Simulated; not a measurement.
# Cs3N2: one candidate structure, part 2 of 2

Where does Cs3N2 go from the start given, Ni3S2 type (R32, No. 155)?

DFT PBE, scalar-relativistic, plane waves, PAW.

## (4) Relaxing cell and atoms

The input, input.yaml:

```yaml
crystal:
  lattice:
    - [3.7138338874, 2.1441829946, 3.8799683698]
    - [-3.7138338874, 2.1441829946, 3.8799683698]
    - [0.0, -4.2883659892, 3.8799683698]
  atoms:
    - { symbol: Cs, position: [0.5, 0.1903287845, 0.8096712155] }
    - { symbol: Cs, position: [0.8096712155, 0.5, 0.1903287845] }
    - { symbol: Cs, position: [0.1903287845, 0.8096712155, 0.5] }
    - { symbol: "N", position: [0.3096411353, 0.3096411353, 0.3096411353], spin: 1.55 }
    - { symbol: "N", position: [0.6903588647, 0.6903588647, 0.6903588647], spin: 1.55 }
basis:
  ecutwfc: 420
kpoints:
  mp_grid: { grid: [6, 6, 6] }
hamiltonian:
  xc: pbe
scf:
  occupations: { method: gaussian, width: 0.1 }
output:
  forces: true
  stress: true
  eigenvalues: true
  populations: true
magnetization:
  spin_polarized: true
relax:
  adjacent_minimum: "off"
  f_tol: 0.01
  max_steps: 80
  cell: { stress_tol: 0.05 }
```

The run is started by

```
$ dft run input.yaml --threads 1 --pin off --max-ram 2560MiB --backend cpu --events-out ev --progress --plain --runs-dir out
```

Log:

```text
Warning: RAYON_NUM_THREADS=1 ignored (pool sized by the plan → 1); use --threads N
Engine: dft, aarch64-unknown-linux-gnu
Pseudopotentials: kind: paw
Pseudopotential: Cs, paw, valence charge 9, recommended cutoff 420 eV (normal), Cs.paw
Pseudopotential: N, paw, valence charge 5, recommended cutoff 420 eV (normal), N.paw
Functional definition: PBE
  parameter kappa = 0.804
  parameter beta = 0.06672455060314922
  exchange = pbe_x(kappa = kappa, mu = beta*pi^2/3)
  correlation = pbe_c(beta = beta)
Crystal: 5 atoms, lattice volume = 185.380 Å³
Basis set: ecut = 420 eV, 3613 PW (Γ), exchange–correlation on 80×80×80 points (8 copies of the dense FFT grid, shifted against one another)
Bands: 26, of which v1, the nominal top of the filled ones, is band 19 counted from 1 (18 counted from 0)
Symmetry: 6 space group operations
Space group: R32 (ITA 155), of the structure as read, at distance tolerance 5.7e-5 Å
Magnetic group: BNS 155.45 (UNI 1275), of the structure as read, at distance tolerance 5.7e-5 Å
k-points: 32 of 216 (time reversal used)
Non-local potential: Cs, projectors of the file, l = 0: 3, l = 1: 2, l = 2: 2, l = 3: 2
Non-local potential: N, projectors of the file, l = 0: 2, l = 1: 2, l = 2: 1
PAW form: soft (Blöchl's): semilocal exchange-correlation on the pseudo side does not see the compensation charge
PAW one-centre angular grid: Cs, 194 points (default); XC on 64 Gauss nodes
PAW one-centre angular grid: N, 110 points (default); XC on 64 Gauss nodes
Initial density: superposition of atomic densities (chi_scale 0.1, normalization cell, long waves kept (reshape's long-wave potential 0.01 eV rms))
Starting moments: Σ|m| = 3.1 μB on 2 of 5 sites
Initial wavefunctions: pseudopotential atomic-orbital guess
Functional: x = pbe(κ = 0.804, μ = 0.2195149727645171), c = pbe(β = 0.06672455060314922)
SCF iter   1: F=—  HF=-17775.867227 eV  |F-HF|=—  |Δ(HF+E_count)|=         —  Δρ=2.00e-2 (↑2.00e-2 ↓1.60e-2)  dr2=2.62e0  dr2_m=1.30e-2  M=3.001 μB ∫|m|=3.339 μB  β_m=1.00  ethr=3.10e-3  ⟨swp⟩=8.1  Hψ=8861  notcnv=0
preconditioner: auto → Kerker (q_TF=auto, 2.086 Å⁻¹)  [metal: Δε(μ)=0.002 eV  Ē_g=9.796 eV  σ=0.100 eV  W_gap=0.01  n_scr=26 (ndim 8)  ℏωp=15.2 eV  f_vac=0.000  D(μ)=4.64/eV (n_scr^D=26)]
spin=Collinear: Kerker preconditioning applied to the charge; magnetization (m = ρ↑ − ρ↓) channel mixes plain (no charge-response kernel on spin).
SCF iter   2: F=—  HF=-17775.468988 eV  |F-HF|=—  |Δ(HF+E_count)|=   3.98e-1  Δρ=8.85e-3 (↑6.93e-3 ↓8.85e-3)  dr2=6.06e-1  dr2_m=6.02e-3  M=3.000 μB ∫|m|=3.296 μB  β_m=1.00  ethr=3.10e-3  ⟨swp⟩=2.0  Hψ=2869  notcnv=0  defer=97
SCF iter   3: F=—  HF=-17775.421081 eV  |F-HF|=—  |Δ(HF+E_count)|=   4.79e-2  Δρ=6.12e-3 (↑3.50e-3 ↓6.12e-3)  dr2=3.12e-1  dr2_m=7.71e-3  M=3.000 μB ∫|m|=3.245 μB  β_m=1.00  ethr=1.64e-3  ⟨swp⟩=2.0  Hψ=2178  notcnv=0  defer=104
SCF iter   4: F=—  HF=-17775.403902 eV  |F-HF|=—  |Δ(HF+E_count)|=   1.72e-2  Δρ=6.26e-3 (↑5.54e-3 ↓6.26e-3)  dr2=1.08e-1  dr2_m=9.42e-4  M=3.000 μB ∫|m|=3.239 μB  β_m=1.00  ethr=8.44e-4  ⟨swp⟩=2.5  Hψ=3338  notcnv=0  defer=108
SCF iter   5: F=—  HF=-17775.405311 eV  |F-HF|=—  |Δ(HF+E_count)|=   1.41e-3  Δρ=3.75e-3 (↑3.75e-3 ↓3.42e-3)  dr2=5.12e-2  dr2_m=5.28e-4  M=3.000 μB ∫|m|=3.239 μB  β_m=1.00  ethr=2.92e-4  ⟨swp⟩=1.5  Hψ=2209  notcnv=0  defer=108
SCF iter   6: F=—  HF=-17775.419564 eV  |F-HF|=—  |Δ(HF+E_count)|=   1.43e-2  Δρ=3.64e-3 (↑1.15e-3 ↓3.64e-3)  dr2=1.51e-2  dr2_m=3.02e-3  M=3.000 μB ∫|m|=3.227 μB  β_m=0.30  ethr=1.38e-4  ⟨swp⟩=2.3  Hψ=2938  notcnv=0  defer=108
SCF iter   7: F=—  HF=-17775.422552 eV  |F-HF|=—  |Δ(HF+E_count)|=   2.99e-3  Δρ=3.36e-3 (↑9.11e-4 ↓3.36e-3)  dr2=1.20e-2  dr2_m=2.86e-3  M=3.000 μB ∫|m|=3.222 μB  β_m=0.30  ethr=4.08e-5  ⟨swp⟩=1.0  Hψ=1580  notcnv=0  defer=108
Mixer restart at iter 7: flushing history
spin-set hold released at iteration 7 (site moments contracting): the magnetisation degrees of freedom join the quasi-Newton model from the next iteration; the mixer history was flushed
SCF iter   8: F=—  HF=-17775.424936 eV  |F-HF|=—  |Δ(HF+E_count)|=   2.38e-3  Δρ=2.97e-3 (↑5.98e-4 ↓2.97e-3)  dr2=9.31e-3  dr2_m=2.64e-3  M=3.000 μB ∫|m|=3.220 μB  β_m=0.38  ethr=3.25e-5  ⟨swp⟩=1.0  Hψ=1576  notcnv=0  defer=108
SCF iter   9: F=—  HF=-17775.431698 eV  |F-HF|=—  |Δ(HF+E_count)|=   6.76e-3  Δρ=1.86e-3 (↑2.28e-4 ↓1.86e-3)  dr2=4.07e-3  dr2_m=1.63e-3  M=3.000 μB ∫|m|=3.213 μB  β_m=0.23  ethr=2.52e-5  ⟨swp⟩=2.0  Hψ=2496  notcnv=0  defer=107
SCF iter  10: F=—  HF=-17775.434687 eV  |F-HF|=—  |Δ(HF+E_count)|=   2.99e-3  Δρ=1.19e-3 (↑3.21e-4 ↓1.19e-3)  dr2=2.10e-3  dr2_m=8.14e-4  M=3.000 μB ∫|m|=3.208 μB  β_m=0.67  ethr=1.10e-5  ⟨swp⟩=2.0  Hψ=2894  notcnv=0  defer=106
SCF iter  11: F=—  HF=-17775.436632 eV  |F-HF|=—  |Δ(HF+E_count)|=   1.95e-3  Δρ=2.77e-4 (↑1.42e-4 ↓2.77e-4)  dr2=2.34e-4  dr2_m=3.54e-5  M=3.000 μB ∫|m|=3.193 μB  β_m=0.66  ethr=5.67e-6  ⟨swp⟩=2.3  Hψ=2842  notcnv=0  defer=106
SCF iter  12: F=—  HF=-17775.436771 eV  |F-HF|=—  |Δ(HF+E_count)|=   1.38e-4  Δρ=1.03e-4 (↑7.97e-5 ↓1.03e-4)  dr2=5.55e-5  dr2_m=8.12e-6  M=3.000 μB ∫|m|=3.195 μB  β_m=0.83  ethr=6.31e-7  ⟨swp⟩=2.0  Hψ=2758  notcnv=0  defer=106
SCF iter  13: F=—  HF=-17775.436847 eV  |F-HF|=—  |Δ(HF+E_count)|=   7.66e-5  Δρ=3.16e-5 (↑3.03e-5 ↓3.16e-5)  dr2=1.24e-5  dr2_m=4.07e-8  M=3.000 μB ∫|m|=3.195 μB  β_m=0.91  ethr=1.50e-7  ⟨swp⟩=2.0  Hψ=2694  notcnv=0  defer=106
SCF iter  14: F=—  HF=-17775.436863 eV  |F-HF|=—  |Δ(HF+E_count)|=   1.61e-5  Δρ=1.99e-5 (↑7.42e-6 ↓1.99e-5)  dr2=1.13e-6  dr2_m=1.47e-7  M=3.000 μB ∫|m|=3.195 μB  β_m=0.96  ethr=3.36e-8  ⟨swp⟩=2.0  Hψ=2630  notcnv=0  defer=106
SCF iter  15: F=—  HF=-17775.436866 eV  |F-HF|=—  |Δ(HF+E_count)|=   2.93e-6  Δρ=1.96e-5 (↑2.96e-6 ↓1.96e-5)  dr2=6.22e-7  dr2_m=1.68e-7  M=3.000 μB ∫|m|=3.195 μB  β_m=0.98  ethr=3.07e-9  ⟨swp⟩=2.0  Hψ=2639  notcnv=0  defer=106
SCF iter  16: F=—  HF=-17775.436867 eV  |F-HF|=—  |Δ(HF+E_count)|=   7.22e-7  Δρ=6.42e-6 (↑1.27e-6 ↓6.42e-6)  dr2=8.62e-8  dr2_m=1.37e-8  M=3.000 μB ∫|m|=3.194 μB  β_m=0.99  ethr=2.70e-10  ⟨swp⟩=10.4  Hψ=9330  notcnv=0
SCF iter  17: F=—  HF=-17775.436867 eV  |F-HF|=—  |Δ(HF+E_count)|=   3.97e-8  Δρ=4.64e-6 (↑5.10e-7 ↓4.64e-6)  dr2=2.80e-8  dr2_m=8.19e-9  M=3.000 μB ∫|m|=3.194 μB  β_m=0.99  ethr=2.33e-10  ⟨swp⟩=3.9  Hψ=5020  notcnv=0
SCF iter  18: F=-17775.436867 eV  HF=-17775.436867 eV  |F-HF|=1.94e-9  |Δ(HF+E_count)|=   1.93e-8  Δρ=9.73e-7 (↑1.62e-7 ↓9.73e-7)  dr2=1.83e-9  dr2_m=3.80e-10  M=3.000 μB ∫|m|=3.194 μB  ethr=7.57e-11  ⟨swp⟩=4.3  Hψ=5456  notcnv=0
SCF 1 converged in 18 iterations: F = -17775.436867 eV  dr2 = 1.83e-9
relax step   1: F+E_penalty+E_count = -17775.43686699 eV  Δ(F+E_penalty+E_count) = +0.000e0 eV  max|allowed force component| = 3.758e-2 eV/Å  Δτ_max = 0.0000 Å  P = -0.014 GPa  Ω = 185.380 Å³  (18 SCF iters, dr2 threshold 1.00e-7 eV, accepted)
[... 18 lines left out ...]
relax step   2: F+E_penalty+E_count = -17775.42259342 eV  Δ(F+E_penalty+E_count) = +1.427e-2 eV  max|allowed force component| = 1.708e-1 eV/Å  Δτ_max = 0.0914 Å  P = +0.123 GPa  Ω = 185.371 Å³  energy of the carried Pulay correction = +5.805e-6 eV  (9 SCF iters, dr2 threshold 8.83e-8 eV, rejected (line search))
[... 17 lines left out ...]
relax step   3: F+E_penalty+E_count = -17775.43966965 eV  Δ(F+E_penalty+E_count) = -2.803e-3 eV  max|allowed force component| = 2.083e-2 eV/Å  Δτ_max = 0.0274 Å  P = +0.013 GPa  Ω = 185.463 Å³  energy of the carried Pulay correction = -5.136e-5 eV  (12 SCF iters, accepted)
[... 13 lines left out ...]
relax step   4: F+E_penalty+E_count = -17775.44028175 eV  Δ(F+E_penalty+E_count) = -6.121e-4 eV  max|allowed force component| = 1.495e-3 eV/Å  Δτ_max = 0.0278 Å  P = +0.023 GPa  Ω = 185.420 Å³  energy of the carried Pulay correction = -2.428e-5 eV  (8 SCF iters, dr2 threshold 2.71e-8 eV, accepted)
[... 13 lines left out ...]
relax step   5: F+E_penalty+E_count = -17775.44034730 eV  Δ(F+E_penalty+E_count) = -6.554e-5 eV  max|allowed force component| = 1.523e-3 eV/Å  Δτ_max = 0.0000 Å  P = +0.024 GPa  Ω = 185.420 Å³  stress off target by 2.65e-2 GPa  SCF on the basis re-selected at this cell (its energy is not comparable with the rows above)  (7 SCF iters)
basis re-selected at this cell: Δ(F+E_penalty+E_count) = -6.554e-5 eV, ΔP = +0.001 GPa vs the last step (what re-selecting the basis moved, of the pressure what is left beyond the Pulay correction that the steps carried, after the strain that the cell walked since its last selection, with what the two solves' SCF thresholds leave and, on support functions, any second-order correction that the steps lacked; it is no measure of the basis error at this ecutwfc). This SCF's stress stands 2.65e-2 GPa from its target on what of the cell is left free (relax.cell.stress_tol is 5.00e-2 GPa) and its largest allowed force component is 1.52e-3 eV/Å (relax.f_tol is 1.00e-2 eV/Å): within both
SCF converged after 7 iterations
Magnetization: 3.0000 μB (20.0000 up, 17.0000 down)
Absolute magnetization: 3.1836 μB (∫|ρ↑−ρ↓|, with the PAW one-centre terms)
Spin contamination: 0.0688 ħ² per cell (⟨S²⟩ above its minimum at these occupations)
Per-site moments (μB) at R_I (Å): [(0.028605882950875506, 1.2538089115097877), (0.02860588295087561, 1.2538089115097877), (0.028605882950875714, 1.2538089115097877), (1.3997012076965831, 1.2538089115097877), (1.3997012076965822, 1.2538089115097877)]
Free energy (F): -17775.440347 eV
Harris-Foulkes:  -17775.440347 eV  (|F-HF|=1.09e-11)
Internal energy: -17775.421661 eV  (E = F + TS)
E sigma→0 (E₀):  -17775.431004 eV
Entropy (-TS):   -0.018687 eV (-3.737 meV/atom)
Fermi energy:    5.179762 eV
--- Per-component energies (eV) ---
  E_band       = -159.441607
  E_kinetic    = 676.379955
  E_local      = -1287.299380  (includes V_loc(G=0)·N_el)
  E_nonlocal   = 184.608456
  E_hartree    = 447.006363
  E_xc         = -640.859862
  E_vxc        = -528.904386  (∫ρ·V_xc dr)
  E_paw        = -15452.743202  (= ΣΔE_a)
  E_vpaw       = -98.239212  (= ΣTr[D̂ρ^β])
  E_aug_tail   = 0.000166  (compensation charges beyond the density's cutoff)
  E_ewald      = -1702.514157
  E_smearing   = -0.018687  (= −TS)
  E_closure    = 0.000000  (closes the sum)
  Σ components = -17775.440347   (vs F -17775.440347, Δ=0.00e0)
--- Forces (eV/Å), atoms counted from 1 ---
  atom   1  Cs    -0.00076164     0.00131920    -0.00000000
  atom   2  Cs    -0.00076164    -0.00131920    -0.00000000
  atom   3  Cs     0.00152329     0.00000000    -0.00000000
  atom   4  N      0.00000000    -0.00000000     0.00098110
  atom   5  N      0.00000000     0.00000000    -0.00098110
  max |Σ_I F_I| component: 1.29e-16 eV/Å
--- Stress (GPa, compression-positive) ---
        0.026524      -0.000000      -0.000000
       -0.000000       0.026524       0.000000
       -0.000000       0.000000       0.017950
  P = ⅓ Tr σ = 0.0237 GPa (0.237 kbar)
--- Band table (eV; the first three rows and the last of 64) ---
  k-point 0 ↑: bands = ["-17.0780", "-16.8442", "-16.8442", "-7.6531", "-7.4967", "-4.2481", "-4.1385", "-4.1385", "-4.0374", "-4.0374", "-3.6326", "-3.4106", "-3.4106", "-3.3068", "3.1570", "3.1570", "3.6977", "3.6977", "4.2205", "4.2658", "5.8806", "8.2236", "8.5093", "8.5093", "9.5343", "9.9574"]
  k-point 1 ↑: bands = ["-17.0643", "-16.8699", "-16.8313", "-7.6656", "-7.5271", "-4.2807", "-4.2735", "-4.0454", "-3.9914", "-3.8904", "-3.6304", "-3.4478", "-3.4266", "-3.2939", "3.0844", "3.2758", "3.5935", "3.7077", "4.1908", "4.2295", "6.1370", "8.2023", "8.3260", "8.5767", "9.4998", "9.6860"]
  k-point 2 ↑: bands = ["-17.0283", "-16.9088", "-16.8265", "-7.6816", "-7.5947", "-4.3620", "-4.2890", "-4.0090", "-3.8977", "-3.6904", "-3.6107", "-3.5122", "-3.4813", "-3.2661", "3.1242", "3.3287", "3.5158", "3.6199", "4.1213", "4.1661", "6.6374", "7.8548", "8.5279", "8.7587", "9.1747", "9.5176"]
[... 1 line left out ...]
--- Relaxed structure (4 steps of the walk, 3 accepted, 1 SCFs on fresh bases) ---
  F+E_penalty+E_count = -17775.44034730 eV   max|allowed force component| = 1.523e-3 eV/Å   (the final SCF, on the basis selected at the relaxed cell)
  cell:  # Å, volume = 185.4196 Å³
    - [3.7085260118391683, 2.141118491232073, 3.891906279671436]
    - [-3.7085260118391683, 2.141118491232073, 3.891906279671436]
    - [8.887691385069524e-35, -4.282236982464146, 3.891906279671436]
  atoms:
    - { symbol: Cs, position: [0.5000000000000001, 0.19302014834522846, 0.8069798516547717] }
    - { symbol: Cs, position: [0.8069798516547717, 0.5000000000000001, 0.19302014834522846] }
    - { symbol: Cs, position: [0.19302014834522835, 0.8069798516547717, 0.5] }
    - { symbol: N, position: [0.30489708805803695, 0.30489708805803695, 0.30489708805803695] }
    - { symbol: N, position: [0.6951029119419632, 0.6951029119419632, 0.6951029119419632] }
--- Löwdin populations: 5 sites ---
  site symbol       q [e]    m [muB]
     0     Cs      8.1704    -0.0152
     1     Cs      8.1704    -0.0152
     2     Cs      8.1704    -0.0152
     3      N      5.9909     1.5546
     4      N      5.9909     1.5546
  spilling = 0.013705 (of n_electrons = 37.000000)
```

Wall time 4.3 min (1 thread of Arm Neoverse V1, shared host); peak memory 0.53 GiB.

Relaxation path:

```
step  energy from step 1 (eV/cell)  largest force component (eV/Å)  pressure (GPa)  volume (Å³)
   1                        0.0000                          0.0376           -0.01       185.38
   2                        0.0143                          0.1708            0.12       185.37
   3                       -0.0028                          0.0208            0.01       185.46
   4                       -0.0034                          0.0015            0.02       185.42
   5                       -0.0035                          0.0015            0.02       185.42
```

Step 1 is the start. Step 5 repeats the geometry before it on a plane-wave basis chosen anew for that cell, so its energy need not be comparable with the rows above. Step 2 was tried and not accepted.

Lengths and angles in the start's conventional setting:

|  | before | after | change |
| --- | --- | --- | --- |
| a (Å) | 7.428 | 7.417 | -0.1 % |
| b (Å) | 7.428 | 7.417 | -0.1 % |
| c (Å) | 11.640 | 11.676 | +0.3 % |
| volume (Å³/atom) | 37.08 | 37.08 | 0.0 % |
| shortest distance (Å) | 3.060 | 3.040 | -0.7 % |
| space group (0.01 Å) | R32 | R32 | same |

The run keeps the 6 symmetry operations of the start, so it could not have lowered the symmetry.

Per atom:

| atom | moment in the atom's sphere (μB) | Löwdin electrons |
| --- | --- | --- |
| Cs1 | 0.03 | 8.17 |
| Cs2 | 0.03 | 8.17 |
| Cs3 | 0.03 | 8.17 |
| N4 | 1.40 | 5.99 |
| N5 | 1.40 | 5.99 |

The Löwdin counts miss 0.51 of the 37 electrons, which the atomic orbitals do not span, so they are no charges.

## (5) Results

The summary covers parts 1 to 2. Changes of volume or cell count from the first structure of part 1.

Formation energies count from the elements, computed with the same settings in runs not shown here.

| quantity | value |
| --- | --- |
| cell (conventional) | a = 7.417 Å, b = 7.417 Å, c = 11.676 Å, α = 90.00°, β = 90.00°, γ = 120.00° |
| space group | R32 (No. 155) |
| volume | 37.08 Å³/atom |
| gap on the mesh | none (metal) |
| formation energy from the elements | +0.977 eV/atom |
| largest moment | 1.40 μB |

What this shows: The space group stayed R32, and from the first guess the volume went from 28.31 to 37.08 Å³/atom. The formation energy of +0.98 eV/atom is positive, so the elements lie lower than this structure; another structure of the compound can lie lower.
